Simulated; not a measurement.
# ZrTi9Ni10Sn10: levels at named points, part 3 of 3

Aim: the gap, band edges and levels at named points of ZrTi9Ni10Sn10.

DFT PBEsol, scalar-relativistic, plane waves, PAW. The steps go on from the part before.

## (4) Band edges over the whole zone

The input, input.yaml:

```yaml
crystal:
  lattice:
    - [-2.946462087, 5.8928698086, -2.946462087]
    - [2.9464282761, 5.8928359977, 2.9464282761]
    - [5.8900487416, 2.9464349043, -8.8365108286]
  atoms:
    - { symbol: Zr, position: [0.600557548, 0.0004921372, 0.8] }
    - { symbol: Ti, position: [0.2007350529, -0.0004391026, 0.5997513561] }
    - { symbol: Ti, position: [0.1008907868, 0.5009397235, 0.8] }
    - { symbol: Ti, position: [0.7992931983, -0.000307736, 0.3999748313] }
    - { symbol: Ti, position: [0.699784823, 0.5006220868, 0.5995710444] }
    - { symbol: Ti, position: [0.3992680296, -0.000307736, 0.2000251687] }
    - { symbol: Ti, position: [0.3006452223, 0.4994490235, 0.3984147086] }
    - { symbol: Ti, position: [0.000486409, -0.0004391026, 0.0002486439] }
    - { symbol: Ti, position: [0.8990599309, 0.4994490235, 0.2015852914] }
    - { symbol: Ti, position: [0.4993558674, 0.5006220868, 0.0004289556] }
    - { symbol: Ni, position: [0.4735960188, 0.3800998078, 0.8] }
    - { symbol: Ni, position: [0.0753066094, 0.3748009132, 0.5990040358] }
    - { symbol: Ni, position: [0.9801169537, 0.8735704708, 0.8] }
    - { symbol: Ni, position: [0.6756893579, 0.3747988397, 0.3990494349] }
    - { symbol: Ni, position: [0.5754005728, 0.8733616544, 0.5959477688] }
    - { symbol: Ni, position: [0.2747387928, 0.3747988397, 0.2009505651] }
    - { symbol: Ni, position: [0.1751879821, 0.8752873272, 0.3993225294] }
    - { symbol: Ni, position: [0.8743106452, 0.3748009132, 0.0009959642] }
    - { symbol: Ni, position: [0.7745105114, 0.8752873272, 0.2006774706] }
    - { symbol: Ni, position: [0.3713483417, 0.8733616544, 0.0040522312] }
    - { symbol: Sn, position: [0.3491539631, 0.7490405221, 0.8] }
    - { symbol: Sn, position: [0.9548261746, 0.7468769432, 0.5971290463] }
    - { symbol: Sn, position: [0.8535933311, 0.2537093429, 0.8] }
    - { symbol: Sn, position: [0.5491341731, 0.7490218123, 0.3985851915] }
    - { symbol: Sn, position: [0.4483126075, 0.2534003252, 0.5971778726] }
    - { symbol: Sn, position: [0.1477193646, 0.7490218123, 0.2014148085] }
    - { symbol: Sn, position: [0.0496735151, 0.2492019108, 0.4001850008] }
    - { symbol: Sn, position: [0.7519552209, 0.7468769432, 0.0028709537] }
    - { symbol: Sn, position: [0.6498585159, 0.2492019108, 0.1998149992] }
    - { symbol: Sn, position: [0.2454904801, 0.2534003252, 0.0028221274] }
basis:
  ecutwfc: 420
kpoints:
  mp_grid: { grid: [6, 6, 6] }
  band_path: { path: [VBM, CBM], npoints: 2 }
hamiltonian:
  xc: pbesol
scf:
  occupations: { method: gaussian, width: 0.02 }
output:
  forces: true
  stress: true
  eigenvalues: true
```

Launch:

```
$ dft run input.yaml --threads 8 --pin off --max-ram 22528MiB --backend cpu --events-out ev --progress --plain --runs-dir out
```

Log:

```text
Warning: RAYON_NUM_THREADS=8 ignored (pool sized by the plan → 8); use --threads N
Engine: dft, x86_64-unknown-linux-gnu
Pseudopotentials: kind: paw
Pseudopotential: Zr, paw, valence charge 12, recommended cutoff 420 eV (normal), Zr.paw
Pseudopotential: Ti, paw, valence charge 12, recommended cutoff 420 eV (normal), Ti.paw
Pseudopotential: Ni, paw, valence charge 18, recommended cutoff 420 eV (normal), Ni.paw
Pseudopotential: Sn, paw, valence charge 14, recommended cutoff 420 eV (normal), Sn.paw
Functional definition: PBEsol
  exchange = pbesol_x
  correlation = pbesol_c
Crystal: 30 atoms, lattice volume = 511.394 Å³
Basis set: ecut = 420 eV, 9969 PW (Γ), exchange–correlation on 100×100×150 points (8 copies of the dense FFT grid, shifted against one another)
Bands: 264, of which v1, the nominal top of the filled ones, is band 220 counted from 1 (219 counted from 0)
Symmetry: 2 space group operations
Space group: Cm (ITA 8), of the structure as read, at distance tolerance 8.0e-5 Å
k-points: 68 of 216 (time reversal used)
Non-local potential: Zr, projectors of the file, l = 0: 3, l = 1: 2, l = 2: 2, l = 3: 2
Non-local potential: Ti, projectors of the file, l = 0: 3, l = 1: 2, l = 2: 3, l = 3: 1
Non-local potential: Ni, projectors of the file, l = 0: 3, l = 1: 2, l = 2: 3, l = 3: 1
Non-local potential: Sn, projectors of the file, l = 0: 2, l = 1: 2, l = 2: 2, l = 3: 2
PAW form: soft (Blöchl's): semilocal exchange-correlation on the pseudo side does not see the compensation charge
PAW frozen core: Zr, regenerated for the run's functional, and the local potential with it (the file was generated under x = pbe(κ = 0.804, μ = 0.2195149727645171), c = pbe(β = 0.06672455060314922))
PAW frozen core: Ti, regenerated for the run's functional, and the local potential with it (the file was generated under x = pbe(κ = 0.804, μ = 0.2195149727645171), c = pbe(β = 0.06672455060314922))
PAW frozen core: Ni, regenerated for the run's functional, and the local potential with it (the file was generated under x = pbe(κ = 0.804, μ = 0.2195149727645171), c = pbe(β = 0.06672455060314922))
PAW frozen core: Sn, regenerated for the run's functional, and the local potential with it (the file was generated under x = pbe(κ = 0.804, μ = 0.2195149727645171), c = pbe(β = 0.06672455060314922))
PAW one-centre angular grid: Zr, 590 points (default); XC on 64 Gauss nodes
PAW one-centre angular grid: Ti, 590 points (default); XC on 64 Gauss nodes
PAW one-centre angular grid: Ni, 590 points (default); XC on 64 Gauss nodes
PAW one-centre angular grid: Sn, 590 points (default); XC on 64 Gauss nodes
Initial density: superposition of atomic densities (neutral atoms: chi_scale 0, normalization atom), corrected by the library's trained network
Initial wavefunctions: pseudopotential atomic-orbital guess
Functional: x = pbesol(κ = 0.804, μ = 0.12345679012345678), c = pbesol(β = 0.046)
SCF iter   1: F=—  HF=-143959.343951 eV  |F-HF|=—  |Δ(HF+E_count)|=         —  Δρ=2.13e-2  dr2=1.52e0  ethr=1.77e-3  ⟨swp⟩=5.2  Hψ=62472  notcnv=0  defer=465
preconditioner: auto → Resta (q_TF=auto, 2.661 Å⁻¹)  ε∞=6.8  [insulator: Δε(μ)=0.523 eV  Ē_g=11.485 eV  σ=0.020 eV  W_gap=1.00  n_scr=164 (ndim 8)  ℏωp=27.8 eV  f_vac=0.007  D(μ)=0.00/eV (n_scr^D=0)  ε∞_Penn≈6.8]
SCF iter   2: F=—  HF=-143959.143621 eV  |F-HF|=—  |Δ(HF+E_count)|=   2.00e-1  Δρ=2.86e-3  dr2=4.45e-2  ethr=3.46e-4  ⟨swp⟩=2.0  Hψ=24919  notcnv=0  defer=2564
SCF iter   3: F=—  HF=-143959.134347 eV  |F-HF|=—  |Δ(HF+E_count)|=   9.27e-3  Δρ=1.19e-3  dr2=8.43e-3  ethr=1.01e-5  ⟨swp⟩=2.0  Hψ=21190  notcnv=0  defer=2564
SCF iter   4: F=—  HF=-143959.132484 eV  |F-HF|=—  |Δ(HF+E_count)|=   1.86e-3  Δρ=1.84e-4  dr2=1.46e-4  ethr=1.92e-6  ⟨swp⟩=2.0  Hψ=24085  notcnv=0  defer=2564
SCF iter   5: F=—  HF=-143959.132563 eV  |F-HF|=—  |Δ(HF+E_count)|=   7.96e-5  Δρ=1.30e-4  dr2=5.48e-5  ethr=3.32e-8  ⟨swp⟩=2.0  Hψ=30348  notcnv=0  defer=2564
SCF iter   6: F=—  HF=-143959.132577 eV  |F-HF|=—  |Δ(HF+E_count)|=   1.37e-5  Δρ=5.80e-5  dr2=1.13e-5  ethr=1.25e-8  ⟨swp⟩=2.0  Hψ=30446  notcnv=0  defer=2564
SCF iter   7: F=—  HF=-143959.132576 eV  |F-HF|=—  |Δ(HF+E_count)|=   1.26e-6  Δρ=1.26e-5  dr2=8.63e-7  ethr=2.58e-9  ⟨swp⟩=2.0  Hψ=20513  notcnv=0  defer=2564
SCF iter   8: F=-143959.132576 eV  HF=-143959.132576 eV  |F-HF|=3.33e-8  |Δ(HF+E_count)|=   4.56e-8  Δρ=3.33e-6  dr2=6.06e-8  ethr=2.27e-11  ⟨swp⟩=10.1  Hψ=95889  notcnv=0
SCF 1 converged in 8 iterations: F = -143959.132576 eV  dr2 = 6.06e-8
NSCF: frozen V_eff on 68 k-points
NSCF: frozen V_eff on 68 k-points
NSCF: frozen V_eff on 68 k-points
NSCF: frozen V_eff on 68 k-points
NSCF: frozen V_eff on 68 k-points
NSCF: frozen V_eff on 55 k-points
NSCF: frozen V_eff on 18 k-points
NSCF: frozen V_eff on 34 k-points
```

Wall time 28 min (8 threads of Intel Xeon at 2.50GHz (Skylake/Cascade Lake), shared host).

It was stopped at the time limit.

## (5) The run at PBEsol

input.yaml: that of step 4 with these lines changed.

```diff
@@ -40,3 +40,3 @@
   mp_grid: { grid: [6, 6, 6] }
-  band_path: { path: [VBM, CBM], npoints: 2 }
+  band_path: { path: [[0.0, 0.0, 0.0], [0.0, 0.0, -0.5]], npoints: 1 }
 hamiltonian:
@@ -45,2 +45,3 @@
   occupations: { method: gaussian, width: 0.02 }
+  n_extra_bands: 18
 output:
```

Launch:

```
$ dft run input.yaml --threads 8 --pin off --max-ram 22528MiB --backend cpu --events-out ev --progress --plain --runs-dir out
```

Log:

```text
Warning: RAYON_NUM_THREADS=8 ignored (pool sized by the plan → 8); use --threads N
scf.n_extra_bands = 18 over 220 filled bands (N_el = 440.0): the run solves 238 bands
[... 9 set-up lines as earlier in the session ...]
Crystal: 30 atoms, lattice volume = 511.394 Å³
Basis set: ecut = 420 eV, 9969 PW (Γ), exchange–correlation on 100×100×150 points (8 copies of the dense FFT grid, shifted against one another)
Bands: 238, of which v1, the nominal top of the filled ones, is band 220 counted from 1 (219 counted from 0)
[... 2 set-up lines as earlier in the session ...]
k-points: 68 of 216 (time reversal used)
[... 16 set-up lines as earlier in the session ...]
SCF iter   1: F=—  HF=-143959.343105 eV  |F-HF|=—  |Δ(HF+E_count)|=         —  Δρ=2.12e-2  dr2=1.51e0  ethr=1.77e-3  ⟨swp⟩=5.7  Hψ=61708  notcnv=0
preconditioner: auto → Resta (q_TF=auto, 2.661 Å⁻¹)  ε∞=7.6  [insulator: Δε(μ)=0.523 eV  Ē_g=10.805 eV  σ=0.020 eV  W_gap=1.00  n_scr=164 (ndim 8)  ℏωp=27.8 eV  f_vac=0.007  D(μ)=0.00/eV (n_scr^D=0)  ε∞_Penn≈7.6]
SCF iter   2: F=—  HF=-143959.152159 eV  |F-HF|=—  |Δ(HF+E_count)|=   1.91e-1  Δρ=4.83e-3  dr2=7.20e-2  ethr=3.44e-4  ⟨swp⟩=2.6  Hψ=25382  notcnv=0  defer=796
SCF iter   3: F=—  HF=-143959.133927 eV  |F-HF|=—  |Δ(HF+E_count)|=   1.82e-2  Δρ=1.40e-3  dr2=7.21e-3  ethr=1.64e-5  ⟨swp⟩=2.8  Hψ=22252  notcnv=0  defer=796
SCF iter   4: F=—  HF=-143959.132463 eV  |F-HF|=—  |Δ(HF+E_count)|=   1.46e-3  Δρ=3.98e-4  dr2=5.30e-4  ethr=1.64e-6  ⟨swp⟩=2.0  Hψ=25926  notcnv=0  defer=796
SCF iter   5: F=—  HF=-143959.132496 eV  |F-HF|=—  |Δ(HF+E_count)|=   3.28e-5  Δρ=2.11e-4  dr2=1.19e-4  ethr=1.20e-7  ⟨swp⟩=2.0  Hψ=29460  notcnv=0  defer=796
SCF iter   6: F=—  HF=-143959.132558 eV  |F-HF|=—  |Δ(HF+E_count)|=   6.19e-5  Δρ=9.66e-5  dr2=3.31e-5  ethr=2.70e-8  ⟨swp⟩=2.0  Hψ=20214  notcnv=0  defer=796
SCF iter   7: F=—  HF=-143959.132576 eV  |F-HF|=—  |Δ(HF+E_count)|=   1.78e-5  Δρ=1.55e-5  dr2=9.81e-7  ethr=7.52e-9  ⟨swp⟩=2.0  Hψ=20983  notcnv=0  defer=796
SCF iter   8: F=—  HF=-143959.132576 eV  |F-HF|=—  |Δ(HF+E_count)|=   1.27e-7  Δρ=1.09e-5  dr2=4.83e-7  ethr=2.27e-11  ⟨swp⟩=9.3  Hψ=85134  notcnv=0
SCF iter   9: F=—  HF=-143959.132576 eV  |F-HF|=—  |Δ(HF+E_count)|=  5.24e-10  Δρ=5.43e-6  dr2=1.20e-7  ethr=1.10e-10  ⟨swp⟩=2.0  Hψ=20490  notcnv=0
SCF iter  10: F=-143959.132576 eV  HF=-143959.132576 eV  |F-HF|=3.11e-9  |Δ(HF+E_count)|=   8.15e-9  Δρ=1.03e-6  dr2=6.48e-9  ethr=2.27e-11  ⟨swp⟩=3.4  Hψ=46683  notcnv=0
SCF 1 converged in 10 iterations: F = -143959.132576 eV  dr2 = 6.48e-9
NSCF: frozen V_eff on 2 k-points
SCF converged after 10 iterations
Free energy (F): -143959.132576 eV
Harris-Foulkes:  -143959.132576 eV  (|F-HF|=3.11e-9)
Internal energy: -143959.132576 eV  (E = F + TS)
E sigma→0 (E₀):  -143959.132576 eV
Fermi energy:    14.168769 eV
--- Per-component energies (eV) ---
  E_band       = -5327.432239
  E_kinetic    = 7540.673621
  E_local      = -59671.663279  (includes V_loc(G=0)·N_el)
  E_nonlocal   = 6207.346023
  E_hartree    = 27202.165741
  E_xc         = -5687.689404
  E_vxc        = -3376.361515  (∫ρ·V_xc dr)
  E_paw        = -68724.279420  (= ΣΔE_a)
  E_vpaw       = -10431.761925  (= ΣTr[D̂ρ^β])
  E_aug_tail   = 0.006059  (compensation charges beyond the density's cutoff)
  E_ewald      = -50831.933381
  E_core_change = 6.241465  (= ΣΔE_core)
  E_smearing   = -0.000000  (= −TS)
  E_closure    = 0.000000  (closes the sum)
  Σ components = -143959.132576   (vs F -143959.132576, Δ=0.00e0)
--- Forces (eV/Å), atoms counted from 1 ---
  atom   1  Zr     0.00010275     0.00039770     0.00010275
  atom   2  Ti     0.00028280     0.00014228    -0.00002038
  atom   3  Ti    -0.00010251    -0.00014418    -0.00010251
  atom   4  Ti     0.00003554    -0.00013333    -0.00008340
  atom   5  Ti    -0.00002610     0.00006070    -0.00030878
  atom   6  Ti    -0.00008340    -0.00013333     0.00003554
  atom   7  Ti    -0.00004678    -0.00008387     0.00009097
  atom   8  Ti    -0.00002038     0.00014228     0.00028280
  atom   9  Ti     0.00009097    -0.00008387    -0.00004678
  atom  10  Ti    -0.00030878     0.00006070    -0.00002610
  atom  11  Ni    -0.00003991    -0.00022479    -0.00003991
  atom  12  Ni     0.00004008    -0.00035192     0.00004681
  atom  13  Ni     0.00000001    -0.00007674     0.00000001
  atom  14  Ni    -0.00034546     0.00040439     0.00036953
  atom  15  Ni    -0.00010071     0.00020946     0.00003024
  atom  16  Ni     0.00036953     0.00040439    -0.00034546
  atom  17  Ni    -0.00015403     0.00027299     0.00013930
  atom  18  Ni     0.00004681    -0.00035192     0.00004008
  atom  19  Ni     0.00013930     0.00027299    -0.00015403
  atom  20  Ni     0.00003024     0.00020946    -0.00010071
  atom  21  Sn     0.00001401    -0.00114850     0.00001401
  atom  22  Sn     0.00024708    -0.00003832    -0.00007546
  atom  23  Sn     0.00005145     0.00025974     0.00005145
  atom  24  Sn     0.00013020    -0.00004538    -0.00017761
  atom  25  Sn     0.00019915    -0.00001752    -0.00041100
  atom  26  Sn    -0.00017761    -0.00004538     0.00013020
  atom  27  Sn     0.00009324     0.00004971     0.00001938
  atom  28  Sn    -0.00007546    -0.00003832     0.00024708
  atom  29  Sn     0.00001938     0.00004971     0.00009324
  atom  30  Sn    -0.00041100    -0.00001752     0.00019915
  max |Σ_I F_I| component: 1.61e-6 eV/Å
--- Stress (GPa, compression-positive) ---
        0.001916       0.000086      -0.000180
        0.000086       0.001854       0.000086
       -0.000180       0.000086       0.001916
  P = ⅓ Tr σ = 0.0019 GPa (0.019 kbar)
--- Band table (eV; the first three rows and the last of 68) ---
  k-point 0: bands = ["-88.9654", "-88.9646", "-88.9639", "-88.9639", "-88.9625", "-88.9624", "-88.9587", "-88.9587", "-88.9551", "-88.9551", "-49.5153", "-49.5150", "-49.5134", "-49.5125", "-49.5100", "-49.5093", "-49.5086", "-49.5086", "-49.5079", "-49.5078", "-49.5074", "-49.5074", "-49.5044", "-49.5044", "-49.5041", "-49.5031", "-49.5026", "-49.5026", "-49.5021", "-49.5021", "-49.5014", "-49.5012", "-49.5009", "-49.5009", "-49.4977", "-49.4976", "-49.4965", "-49.4964", "-49.4941", "-49.4941", "-42.7007", "-42.7004", "-42.6986", "-42.6970", "-42.6968", "-42.6848", "-42.6843", "-42.6772", "-42.6767", "-34.4317", "-19.0819", "-19.0807", "-19.0785", "-19.0772", "-19.0751", "-19.0746", "-19.0719", "-19.0711", "-19.0709", "-19.0709", "-19.0676", "-19.0670", "-19.0659", "-19.0653", "-19.0639", "-19.0625", "-19.0623", "-19.0585", "-19.0557", "-19.0551", "-19.0544", "-19.0535", "-19.0521", "-19.0506", "-19.0496", "-19.0492", "-19.0488", "-12.5877", "-12.5873", "-12.5859", "-6.4989", "-6.4954", "-6.4943", "-6.4905", "-6.4888", "-6.4877", "-6.4845", "-6.4830", "-6.4813", "-6.4802", "-6.4794", "-6.4787", "-6.4771", "-6.4762", "-6.4759", "-6.4758", "-6.4751", "-6.4744", "-6.4738", "-6.4723", "-6.4717", "-6.4709", "-6.4706", "-6.4695", "-6.4687", "-6.4661", "-6.4657", "-6.4638", "-6.4632", "-6.4624", "-6.4597", "-6.4589", "-6.4583", "-6.4577", "-6.4559", "-6.4556", "-6.4550", "-6.4545", "-6.4539", "-6.4513", "-6.4493", "-6.4493", "-6.4484", "-6.4482", "-6.4446", "-6.4440", "-6.4418", "-6.4399", "-6.4373", "-6.4370", "4.1204", "5.4087", "5.4190", "6.3338", "6.4304", "6.5001", "6.6405", "6.6859", "6.7116", "6.7519", "8.8489", "9.1744", "9.1815", "9.6520", "9.7653", "9.8869", "9.9173", "10.3211", "10.3483", "10.3624", "10.4138", "10.7200", "10.7464", "10.7634", "10.8435", "10.9566", "10.9856", "11.0191", "11.0494", "11.1326", "11.1468", "11.2288", "11.2524", "11.3307", "11.3326", "11.3337", "11.4147", "11.4149", "11.4984", "11.5157", "11.7469", "11.7471", "11.7476", "11.7538", "11.7600", "11.7934", "11.8314", "11.8471", "11.8669", "11.8723", "11.8834", "11.8856", "11.9147", "11.9242", "11.9411", "11.9925", "11.9971", "12.0012", "12.0083", "12.0101", "12.0165", "12.0564", "12.0595", "12.1049", "12.1217", "12.1636", "12.1806", "12.2729", "12.2742", "12.3092", "12.3188", "12.6374", "12.6671", "12.9497", "12.9689", "13.0683", "13.1023", "13.1324", "13.1855", "13.2392", "13.2537", "13.3729", "13.4038", "13.5161", "13.5183", "13.6154", "13.6234", "13.9335", "13.9339", "13.9364", "14.7677", "14.7690", "15.2208", "15.2274", "15.2393", "15.2840", "15.3698", "15.3966", "15.4092", "15.4101", "15.4342", "15.4569", "15.4760", "15.4790", "15.4821", "15.4973", "15.5549", "15.5589"]
[... 3 lines left out ...]
```

Run time: 7.1 min. Hardware: 8 threads of Intel Xeon at 2.50GHz (Skylake/Cascade Lake), shared host; peak memory 9.1 GiB.

Levels at named points, in eV from the top of the last band filled by count:

| point | band 218 | band 219 | band 220 | band 221 | band 222 | band 223 |
| --- | --- | --- | --- | --- | --- | --- |
| Γ | 0.00 | 0.00 | 0.00 | 0.83 | 0.83 | 1.28 |
| bottom* | -0.32 | -0.05 | -0.03 | 0.47 | 1.19 | 1.25 |

* Points where the relaxation's level has its edges, typed into the path; another level's edges can lie beside them.

## (6) All levels side by side

| level | k mesh | gap (eV) | least direct gap (eV) | top at | bottom at | CPU time (s) |
| --- | --- | --- | --- | --- | --- | --- |
| PBEsol | 6×6×6 | 0.47 | 0.50 | Γ | (0.00, 0.00, -0.50) | 3100 |

Gaps are by band count over the mesh and the named points; a gap of 0 means that the bands overlap or touch.

## (7) Summary of results

What follows sums up all 3 parts. Changes of volume or cell count from the first structure of part 1.

| quantity | value |
| --- | --- |
| relaxed cell (conventional) | a = 7.217 Å, b = 20.827 Å, c = 7.217 Å, α = 90.00°, β = 109.47°, γ = 90.00° |
| space group (0.01 Å) | Cm (No. 8) |
| volume | 17.05 Å³/atom |
| formation energy (elements from runs with the same settings, not shown) | -0.60 eV/atom |
| gap, PBEsol | 0.47 eV, indirect |

**Reading.** The relaxed volume is 1.8 % smaller than at the start. At PBEsol the gap is 0.47 eV, from Γ to (0.00, 0.00, -0.50).

These are semilocal Kohn-Sham gaps, which aren't the measured quantity. Such gaps usually fall short of the measured ones. Spin-orbit coupling is left out, though the cell holds Sn; it can move the gap. No run allows spin polarisation, though the cell holds Ni.
